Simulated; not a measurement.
# ZrTi3N4: properties of a relaxed candidate, part 2 of 4

The task, for ZrTi3N4: compute bands, density of states and charges, tighten the relaxation, test it by its phonons and repeat the electronic structure at other levels of theory.

DFT PBE, scalar-relativistic, plane waves, PAW.

## (4) Relaxing to 0.001 eV/Å, on the response runs' mesh and smearing

Contents of input.yaml:

```yaml
crystal:
  lattice:
    - [4.3562792, 0.0, 0.0]
    - [0.0, 4.3562792, 0.0]
    - [0.0, 0.0, 4.3562792]
  atoms:
    - { symbol: Zr, position: [0.0, 0.0, 0.0] }
    - { symbol: Ti, position: [0.5, 0.5, 0.0] }
    - { symbol: Ti, position: [0.0, 0.5, 0.5] }
    - { symbol: Ti, position: [0.5, 0.0, 0.5] }
    - { symbol: "N", position: [0.0, 0.0, 0.5] }
    - { symbol: "N", position: [0.5, 0.0, 0.0] }
    - { symbol: "N", position: [0.0, 0.5, 0.0] }
    - { symbol: "N", position: [0.5, 0.5, 0.5] }
basis:
  ecutwfc: 420
kpoints:
  mp_grid: { grid: [10, 10, 10] }
hamiltonian:
  xc: pbe
scf:
  occupations: { method: fermi_dirac, width: 0.15 }
output:
  forces: true
  stress: true
  eigenvalues: true
relax:
  adjacent_minimum: "off"
  f_tol: 0.001
  max_steps: 60
  cell: { stress_tol: 0.01 }
```

Launch:

```bash
> dft run input.yaml --threads 4 --pin off --max-ram 8192MiB --backend cpu --events-out ev --progress --plain --runs-dir out
```

Log:

```text
Warning: RAYON_NUM_THREADS=4 ignored (pool sized by the plan → 4); use --threads N
band count auto-derived: 43 (N_el = 68.0; filled up to band 34; 42 by the electrons, moments and atoms)
Engine: dft, aarch64-unknown-linux-gnu
Pseudopotentials: kind: paw
Pseudopotential: Zr, paw, valence charge 12, recommended cutoff 420 eV (normal), Zr.paw
Pseudopotential: Ti, paw, valence charge 12, recommended cutoff 420 eV (normal), Ti.paw
Pseudopotential: N, paw, valence charge 5, recommended cutoff 420 eV (normal), N.paw
Functional definition: PBE
  parameter kappa = 0.804
  parameter beta = 0.06672455060314922
  exchange = pbe_x(kappa = kappa, mu = beta*pi^2/3)
  correlation = pbe_c(beta = beta)
Crystal: 8 atoms, lattice volume = 82.670 Å³
Basis set: ecut = 420 eV, 1575 PW (Γ), exchange–correlation on 60×60×60 points (8 copies of the dense FFT grid, shifted against one another)
Bands: 43, of which v1, the nominal top of the filled ones, is band 34 counted from 1 (33 counted from 0)
Symmetry: 48 space group operations
Space group: Pm-3m (ITA 221), of the structure as read, at distance tolerance 4.4e-5 Å
k-points: 56 of 1000
Non-local potential: Zr, projectors of the file, l = 0: 3, l = 1: 2, l = 2: 2, l = 3: 2
Non-local potential: Ti, projectors of the file, l = 0: 3, l = 1: 2, l = 2: 3, l = 3: 1
Non-local potential: N, projectors of the file, l = 0: 2, l = 1: 2, l = 2: 1
PAW form: soft (Blöchl's): semilocal exchange-correlation on the pseudo side does not see the compensation charge
PAW one-centre angular grid: Zr, 590 points (default); XC on 64 Gauss nodes
PAW one-centre angular grid: Ti, 590 points (default); XC on 64 Gauss nodes
PAW one-centre angular grid: N, 110 points (default); XC on 64 Gauss nodes
Initial density: superposition of atomic densities (neutral atoms: chi_scale 0, normalization atom), corrected by the library's trained network
Initial wavefunctions: pseudopotential atomic-orbital guess
Functional: x = pbe(κ = 0.804, μ = 0.2195149727645171), c = pbe(β = 0.06672455060314922)
SCF iter   1: F=—  HF=-13232.250258 eV  |F-HF|=—  |Δ(HF+E_count)|=         —  Δρ=1.82e-3  dr2=3.17e-3  ethr=1.77e-3  ⟨swp⟩=4.4  Hψ=8882  notcnv=0
preconditioner: auto → Kerker (q_TF=auto, 2.641 Å⁻¹)  [metal: Δε(μ)=0.126 eV  Ē_g=8.356 eV  σ=0.150 eV  W_gap=0.21  n_scr=26 (ndim 8)  ℏωp=24.5 eV  f_vac=0.000  D(μ)=3.40/eV (n_scr^D=26)]
SCF iter   2: F=—  HF=-13232.248996 eV  |F-HF|=—  |Δ(HF+E_count)|=   1.26e-3  Δρ=9.44e-4  dr2=1.06e-3  ethr=4.66e-6  ⟨swp⟩=2.0  Hψ=4333  notcnv=0
SCF iter   3: F=—  HF=-13232.248966 eV  |F-HF|=—  |Δ(HF+E_count)|=   2.97e-5  Δρ=2.18e-4  dr2=4.97e-5  ethr=1.56e-6  ⟨swp⟩=2.0  Hψ=3150  notcnv=0
SCF iter   4: F=—  HF=-13232.248298 eV  |F-HF|=—  |Δ(HF+E_count)|=   6.68e-4  Δρ=6.31e-5  dr2=5.24e-6  ethr=7.31e-8  ⟨swp⟩=2.7  Hψ=4632  notcnv=0
SCF iter   5: F=—  HF=-13232.248297 eV  |F-HF|=—  |Δ(HF+E_count)|=   9.70e-7  Δρ=1.85e-5  dr2=4.28e-7  ethr=7.71e-9  ⟨swp⟩=2.3  Hψ=3373  notcnv=0
SCF iter   6: F=-13232.248297 eV  HF=-13232.248297 eV  |F-HF|=2.53e-8  |Δ(HF+E_count)|=   8.79e-8  Δρ=6.33e-6  dr2=3.41e-8  ethr=1.47e-10  ⟨swp⟩=6.1  Hψ=8994  notcnv=0
SCF 1 converged in 6 iterations: F = -13232.248297 eV  dr2 = 3.41e-8
relax step   1: F+E_penalty+E_count = -13232.24829704 eV  Δ(F+E_penalty+E_count) = +0.000e0 eV  max|allowed force component| = 3.639e-29 eV/Å  Δτ_max = 0.0000 Å  P = +0.356 GPa  Ω = 82.670 Å³  (6 SCF iters, dr2 threshold 1.00e-7 eV, accepted)
Crystal: 8 atoms, lattice volume = 82.782 Å³
Basis set: ecut = 420 eV, 1647 PW (Γ), exchange–correlation on 60×60×60 points (8 copies of the dense FFT grid, shifted against one another)
Initial density: handed on by an earlier stage of this run
Initial wavefunctions: those handed on with the density
iter 1 solved again at ethr=1.13e-7 eV; its pass at ethr=3.10e-3 eV (dr2=7.69e-5 eV) is discarded
SCF iter   1: F=—  HF=-13232.248775 eV  |F-HF|=—  |Δ(HF+E_count)|=         —  Δρ=2.71e-4  dr2=7.63e-5  ethr=1.13e-7  ⟨swp⟩=2.6  Hψ=11089  notcnv=0
preconditioner: auto → Kerker (q_TF=auto, 2.640 Å⁻¹)  [metal: Δε(μ)=0.116 eV  Ē_g=8.344 eV  σ=0.150 eV  W_gap=0.19  n_scr=26 (ndim 8)  ℏωp=24.5 eV  f_vac=0.000  D(μ)=3.42/eV (n_scr^D=26)]
SCF iter   2: F=—  HF=-13232.248102 eV  |F-HF|=—  |Δ(HF+E_count)|=   6.73e-4  Δρ=9.82e-5  dr2=1.26e-5  ethr=1.12e-7  ⟨swp⟩=2.1  Hψ=3336  notcnv=0
SCF iter   3: F=—  HF=-13232.248100 eV  |F-HF|=—  |Δ(HF+E_count)|=   2.04e-6  Δρ=2.14e-5  dr2=3.29e-7  ethr=1.85e-8  ⟨swp⟩=2.0  Hψ=3212  notcnv=0
iter 4 did not close the SCF: its close was put off for the readings that it lacked (scf_convergence_deferred on its scf_iter line)
SCF iter   4: F=-13232.248100 eV  HF=-13232.248100 eV  |F-HF|=3.02e-8  |Δ(HF+E_count)|=   2.21e-8  Δρ=7.04e-6  dr2=4.99e-8  ethr=4.84e-10  ⟨swp⟩=2.2  Hψ=3746  notcnv=0
iter 5 did not close the SCF: its close was put off for the readings that it lacked (scf_convergence_deferred on its scf_iter line)
SCF iter   5: F=-13232.248100 eV  HF=-13232.248100 eV  |F-HF|=3.98e-10  |Δ(HF+E_count)|=   5.36e-9  Δρ=1.71e-6  dr2=2.40e-9  ethr=7.34e-11  ⟨swp⟩=2.0  Hψ=3354  notcnv=0
SCF iter   6: F=-13232.248100 eV  HF=-13232.248100 eV  |F-HF|=6.18e-11  |Δ(HF+E_count)|=  2.09e-10  Δρ=4.02e-7  dr2=1.46e-10  ethr=3.54e-12  ⟨swp⟩=1.3  Hψ=6222  notcnv=0
SCF 2 converged in 6 iterations: F = -13232.248100 eV  dr2 = 1.46e-10
relax step   2: F+E_penalty+E_count = -13232.24809975 eV  Δ(F+E_penalty+E_count) = +1.973e-4 eV  max|allowed force component| = 1.924e-29 eV/Å  Δτ_max = 0.0000 Å  P = -0.006 GPa  Ω = 82.782 Å³  energy of the carried Pulay correction = -3.200e-4 eV  (6 SCF iters, dr2 threshold 3.16e-7 eV, accepted)
Initial wavefunctions: pseudopotential atomic-orbital guess (no wavefunctions were taken with the density)
iter 1 solved again at ethr=1.54e-8 eV; its pass at ethr=3.10e-3 eV (dr2=1.05e-5 eV) is discarded
SCF iter   1: F=—  HF=-13232.248977 eV  |F-HF|=—  |Δ(HF+E_count)|=         —  Δρ=1.25e-4  dr2=5.72e-7  ethr=1.54e-8  ⟨swp⟩=3.7  Hψ=16211  notcnv=0
preconditioner: auto → Kerker (q_TF=auto, 2.640 Å⁻¹)  [metal: Δε(μ)=0.117 eV  Ē_g=8.347 eV  σ=0.150 eV  W_gap=0.19  n_scr=26 (ndim 8)  ℏωp=24.5 eV  f_vac=0.000  D(μ)=3.42/eV (n_scr^D=26)]
SCF iter   2: F=—  HF=-13232.248351 eV  |F-HF|=—  |Δ(HF+E_count)|=   6.26e-4  Δρ=6.31e-5  dr2=1.40e-7  ethr=8.41e-10  ⟨swp⟩=2.5  Hψ=4671  notcnv=0
SCF iter   3: F=—  HF=-13232.248359 eV  |F-HF|=—  |Δ(HF+E_count)|=   8.47e-6  Δρ=3.05e-5  dr2=2.84e-8  ethr=2.05e-10  ⟨swp⟩=1.4  Hψ=2435  notcnv=0
SCF iter   4: F=—  HF=-13232.248362 eV  |F-HF|=—  |Δ(HF+E_count)|=   2.59e-6  Δρ=6.42e-7  dr2=1.40e-10  ethr=4.17e-11  ⟨swp⟩=2.1  Hψ=2891  notcnv=0
SCF iter   5: F=—  HF=-13232.248362 eV  |F-HF|=—  |Δ(HF+E_count)|=  2.18e-10  Δρ=1.94e-7  dr2=2.26e-11  ethr=1.00e-12  ⟨swp⟩=2.0  Hψ=2876  notcnv=0
SCF iter   6: F=—  HF=-13232.248362 eV  |F-HF|=—  |Δ(HF+E_count)|=    0.00e0  Δρ=9.56e-8  dr2=5.98e-12  ethr=1.00e-12  ⟨swp⟩=1.0  Hψ=2408  notcnv=0
SCF iter   7: F=-13232.248362 eV  HF=-13232.248362 eV  |F-HF|=0.00e0  |Δ(HF+E_count)|=  3.64e-12  Δρ=3.89e-8  dr2=9.19e-13  ethr=1.00e-12  ⟨swp⟩=4.5  Hψ=7819  notcnv=0
SCF 3 converged in 7 iterations: F = -13232.248362 eV  dr2 = 9.19e-13
relax step   3: F+E_penalty+E_count = -13232.24836186 eV  Δ(F+E_penalty+E_count) = -2.621e-4 eV  max|allowed force component| = 8.168e-30 eV/Å  Δτ_max = 0.0000 Å  P = -0.000 GPa  Ω = 82.782 Å³  stress off target by 3.53e-5 GPa  SCF on the basis re-selected at this cell (its energy is not comparable with the rows above)  (7 SCF iters)
basis re-selected at this cell: Δ(F+E_penalty+E_count) = -2.621e-4 eV, ΔP = +0.006 GPa vs the last step (what re-selecting the basis moved, of the pressure what is left beyond the Pulay correction that the steps carried, after the strain that the cell walked since its last selection, with what the two solves' SCF thresholds leave and, on support functions, any second-order correction that the steps lacked; it is no measure of the basis error at this ecutwfc). This SCF's stress stands 3.53e-5 GPa from its target on what of the cell is left free (relax.cell.stress_tol is 1.00e-2 GPa) and its largest allowed force component is 8.17e-30 eV/Å (relax.f_tol is 1.00e-3 eV/Å): within both
SCF converged after 7 iterations
Free energy (F): -13232.248362 eV
Harris-Foulkes:  -13232.248362 eV  (|F-HF|=0.00e0)
Internal energy: -13231.989736 eV  (E = F + TS)
E sigma→0 (E₀):  -13232.119049 eV
Entropy (-TS):   -0.258626 eV (-32.328 meV/atom)
Fermi energy:    16.889837 eV
--- Per-component energies (eV) ---
  E_band       = -320.637483
  E_kinetic    = 1685.250379
  E_local      = -3065.200415  (includes V_loc(G=0)·N_el)
  E_nonlocal   = 277.710218
  E_hartree    = 1159.828462
  E_xc         = -703.052227
  E_vxc        = -874.190555  (∫ρ·V_xc dr)
  E_paw        = -6602.266270  (= ΣΔE_a)
  E_vpaw       = -663.864753  (= ΣTr[D̂ρ^β])
  E_aug_tail   = 0.000737  (compensation charges beyond the density's cutoff)
  E_ewald      = -5984.260620
  E_smearing   = -0.258626  (= −TS)
  E_closure    = -0.000000  (closes the sum)
  Σ components = -13232.248362   (vs F -13232.248362, Δ=0.00e0)
--- Forces (eV/Å), atoms counted from 1 ---
  atom   1  Zr    -0.00000000     0.00000000     0.00000000
  atom   2  Ti    -0.00000000    -0.00000000     0.00000000
  atom   3  Ti    -0.00000000     0.00000000     0.00000000
  atom   4  Ti    -0.00000000    -0.00000000    -0.00000000
  atom   5  N      0.00000000    -0.00000000     0.00000000
  atom   6  N     -0.00000000     0.00000000     0.00000000
  atom   7  N      0.00000000    -0.00000000     0.00000000
  atom   8  N     -0.00000000    -0.00000000     0.00000000
  max |Σ_I F_I| component: 1.75e-29 eV/Å
--- Stress (GPa, compression-positive) ---
       -0.000035       0.000000       0.000000
        0.000000      -0.000035      -0.000000
        0.000000      -0.000000      -0.000035
  P = ⅓ Tr σ = -0.0000 GPa (-0.000 kbar)
--- Band table (eV; the first three rows and the last of 56) ---
  k-point 0: bands = ["-40.9711", "-40.9028", "-40.9028", "-32.0557", "-17.3843", "-17.3843", "-17.3843", "-17.1915", "-17.1915", "-17.1915", "-17.0945", "-17.0945", "-17.0945", "-10.3390", "-10.3390", "-10.3390", "0.2057", "1.1583", "1.1583", "1.6006", "11.5050", "11.5050", "11.5050", "13.4979", "13.4979", "13.4979", "13.8746", "13.8746", "13.8746", "14.1022", "14.1022", "14.1022", "14.7435", "14.7435", "14.7435", "16.3728", "16.3728", "16.3728", "17.5521", "17.5521", "18.3698", "18.8675", "18.8675"]
  k-point 1: bands = ["-40.9696", "-40.9043", "-40.9028", "-32.0557", "-17.3800", "-17.3800", "-17.3782", "-17.1929", "-17.1927", "-17.1927", "-17.1027", "-17.0973", "-17.0973", "-10.3527", "-10.3396", "-10.3396", "0.2715", "1.1912", "1.2105", "1.6257", "11.4014", "11.4955", "11.4955", "13.1171", "13.1171", "13.2697", "13.8055", "13.8553", "13.8553", "13.9228", "14.2287", "14.5540", "14.5540", "14.6335", "14.6335", "16.2935", "16.5943", "16.5943", "17.5750", "17.9521", "18.4599", "18.9713", "18.9949"]
  k-point 2: bands = ["-40.9653", "-40.9085", "-40.9028", "-32.0556", "-17.3679", "-17.3679", "-17.3604", "-17.1968", "-17.1968", "-17.1966", "-17.1262", "-17.1046", "-17.1046", "-10.3883", "-10.3413", "-10.3413", "0.4519", "1.2791", "1.3332", "1.7075", "11.1530", "11.4694", "11.4694", "12.6584", "12.6584", "12.7425", "13.0796", "13.2687", "13.7988", "13.7988", "14.0649", "14.3096", "14.3096", "15.3726", "15.3726", "16.0709", "17.0899", "17.0899", "17.6359", "18.5029", "18.6268", "18.9308", "18.9308"]
  k-point 55: bands = ["-40.9249", "-40.9249", "-40.9249", "-32.0524", "-17.5349", "-17.3917", "-17.3917", "-17.3917", "-17.0973", "-17.0973", "-17.0777", "-17.0777", "-17.0777", "-10.4189", "-10.4189", "-10.4189", "2.3842", "2.6569", "2.6569", "2.6569", "8.9370", "8.9370", "8.9370", "9.5600", "10.9965", "10.9965", "11.6587", "11.6587", "11.6587", "11.6870", "11.6870", "11.6870", "18.3788", "18.3788", "18.3788", "18.3990", "18.3990", "18.7192", "18.7192", "18.7192", "18.9776", "20.8305", "20.8305"]
--- Relaxed structure (2 steps of the walk, 2 accepted, 1 SCFs on fresh bases) ---
  F+E_penalty+E_count = -13232.24836186 eV   max|allowed force component| = 8.168e-30 eV/Å   (the final SCF, on the basis selected at the relaxed cell)
  cell:  # Å, volume = 82.7822 Å³
    - [4.358251934040952, 4.012354050806741e-35, -4.012354050806741e-35]
    - [3.209883240645393e-35, 4.358251934040952, 0.0]
    - [-2.407412430484045e-35, 0.0, 4.358251934040952]
  atoms:
    - { symbol: Zr, position: [1.0118965321560603e-39, -1.8523328185856774e-38, -2.304875434355471e-39] }
    - { symbol: Ti, position: [0.5, 0.5, 4.890833238754129e-39] }
    - { symbol: Ti, position: [1.0118965321558078e-39, 0.5, 0.5] }
    - { symbol: Ti, position: [0.5, 8.46057933830461e-39, 0.5] }
    - { symbol: N, position: [1.5403313878375676e-38, 4.8627250017499585e-39, 0.5] }
    - { symbol: N, position: [0.5, -5.031374423776391e-39, -5.621647400863743e-41] }
    - { symbol: N, position: [1.8101704630791275e-38, 0.5, -5.0594826607803026e-40] }
    - { symbol: N, position: [0.5, 0.5, 0.5] }
```

Wall time 10 s (4 threads of Arm Neoverse V1, shared host); peak memory 0.54 GiB.

The steps of the relaxation:

| step | energy from step 1 (eV/cell) | largest force component (eV/Å) | pressure (GPa) | volume (Å³) |
| --- | --- | --- | --- | --- |
| 1 | 0.0000 | 0.0000 | 0.36 | 82.67 |
| 2 | 0.0002 | 0.0000 | -0.01 | 82.78 |
| 3 | -0.0001 | 0.0000 | 0.00 | 82.78 |

Step 1 is the start. Step 3 repeats the geometry before it on a plane-wave basis chosen anew for that cell, so its energy need not be comparable with the rows above.

|  | before | after | change |
| --- | --- | --- | --- |
| a (Å) | 4.356 | 4.358 | 0.0 % |
| b (Å) | 4.356 | 4.358 | 0.0 % |
| c (Å) | 4.356 | 4.358 | 0.0 % |
| volume (Å³/atom) | 10.33 | 10.35 | +0.1 % |
| shortest distance (Å) | 2.178 | 2.179 | 0.0 % |
| space group (0.01 Å) | Pm-3m | Pm-3m | same |

Forces and stress were held to the start's 48 operations: a distortion of lower symmetry was not tested.

## (5) Changing settings: ecutwfc 700 eV

Changes to input.yaml since step 4:

```diff
@@ -2,5 +2,5 @@
   lattice:
-    - [4.3562792, 0.0, 0.0]
-    - [0.0, 4.3562792, 0.0]
-    - [0.0, 0.0, 4.3562792]
+    - [4.358251934, 0.0, 0.0]
+    - [0.0, 4.358251934, 0.0]
+    - [0.0, 0.0, 4.358251934]
   atoms:
@@ -15,3 +15,3 @@
 basis:
-  ecutwfc: 420
+  ecutwfc: "700 eV"
 kpoints:
@@ -24,8 +24,3 @@
   forces: true
+  eigenvalues: true
   stress: true
-  eigenvalues: true
-relax:
-  adjacent_minimum: "off"
-  f_tol: 0.001
-  max_steps: 60
-  cell: { stress_tol: 0.01 }
```

Launch:

```bash
> dft run input.yaml --threads 4 --pin off --max-ram 8192MiB --backend cpu --events-out ev --progress --plain --runs-dir out
```

Log, cut to the lines that bear on the results:

```text
Warning: RAYON_NUM_THREADS=4 ignored (pool sized by the plan → 4); use --threads N
band count auto-derived: 43 (N_el = 68.0; filled up to band 34; 42 by the electrons, moments and atoms)
[...]
[... 3 set-up lines as earlier in the session ...]
[...]
  atom   5  N     -0.00000000    -0.00000000     0.00000000
  atom   6  N      0.00000000    -0.00000000     0.00000000
  atom   7  N      0.00000000    -0.00000000    -0.00000000
  atom   8  N      0.00000000    -0.00000000     0.00000000
[...]
--- Stress (GPa, compression-positive) ---
       -0.037011       0.000000      -0.000000
       -0.000000      -0.037011       0.000000
       -0.000000       0.000000      -0.037011
  P = ⅓ Tr σ = -0.0370 GPa (-0.370 kbar)
--- Band table (eV; the first three rows and the last of 56) ---
[...]
```

It took 5.7 s on 4 threads of Arm Neoverse V1, shared host; peak memory 0.71 GiB.

| run | ending | energy change | pressure (GPa) | gap (eV) | force (eV/Å) | cycles | time |
| --- | --- | --- | --- | --- | --- | --- | --- |
| step 4 | converged | 0 | 0.0 | 0.00 | 0.00 | 19 | 10 s |
| variant | converged | -3.3 meV/atom | 0.0 | 0.00 | 0.00 | 6 | 5.7 s |

Changing the cutoff moves the energy by -3.3 meV/atom. More plane waves (700 against 420 eV) lower the energy, so the reference carries about that much basis error.

(Part 2 of 4 ends here.)
